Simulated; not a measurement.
# BGeH5 (triplet): trial inputs and their diagnosis

2 inputs are run for BGeH5 (triplet) as typed; the log has to tell whether the result can be used and what must change.

Program: an electronic-structure code, Gaussian basis. Level of theory: the settings change from run to run. These are calculated values, not measurements.

16 further runs of the same task are left out: 5 that didn't finish, 11 set aside as unsound or not needed.

## 1. What is computed

The geometry is a PBE0/def2-TZVP stationary point (not a proven minimum) of the parent state, kept for this charge and spin. No spin-orbit coupling is included. The filled d shell of Ge may be among the frozen orbitals whatever the setting's name suggests; the logs give the count.

7 atoms, charge 0, spin multiplicity 3.

Atoms are counted from 1 here; the program's logs count them from 0.

Bond lengths: Ge1–B2 2.058 Å, Ge1–H3 1.538 Å, Ge1–H4 1.542 Å, Ge1–H5 1.542 Å, B2–H6 1.194 Å, B2–H7 1.195 Å. Angles: B2–Ge1–H3 114.7°, B2–Ge1–H4 109.7°, B2–Ge1–H5 109.7°, H3–Ge1–H4 107.9°, H3–Ge1–H5 107.9°, H4–Ge1–H5 106.6°, Ge1–B2–H6 122.4°, Ge1–B2–H7 119.3°, H6–B2–H7 118.3°.

## 2. Input 1

File in.yaml:

```yaml
crystal:
  periodic: [false, false, false]
  atoms:
    - {symbol: Ge, position_ang: [0.000000, 0.000848, 0.293017]}
    - {symbol: B, position_ang: [0.000000, 0.007511, -1.764478]}
    - {symbol: H, position_ang: [0.000000, 1.396299, 0.939761]}
    - {symbol: H, position_ang: [1.236205, -0.761722, 0.811362]}
    - {symbol: H, position_ang: [-1.236205, -0.761722, 0.811362]}
    - {symbol: H, position_ang: [0.000000, 1.017939, -2.401105]}
    - {symbol: H, position_ang: [0.000000, -1.032484, -2.352939]}
basis:
  gaussian: {orbitals: STO-3G}
magnetization: {spin_polarized: false, initial_magnetization: 3}
correlation: {method: fic_mrcisd_q_relaxed, electrons: outside_noble_gas, active_space: {window: {electrons: 6, orbitals: 4}, states: [{multiplicity: 3, weights: [1, 1, 1]}], root: 2}}
scf: {lower_state_search: light}
```

Started as:

```sh
> dft run in.yaml --threads 1 --pin off --events-out ev --progress --plain --max-ram 2393MiB
```

Log:

```text
Error: a molecule whose nuclei and cores have a total charge of 42 cannot have a net charge of 0 together with 3 unpaired electrons
```

Wall time 0.03 s (1 thread of Arm Neoverse V2, shared host).

Diagnosis: The run was refused. The number of unpaired electrons doesn't fit the electron count. To mend it, make charge and initial_magnetization agree.

[end of part 1 of 2]
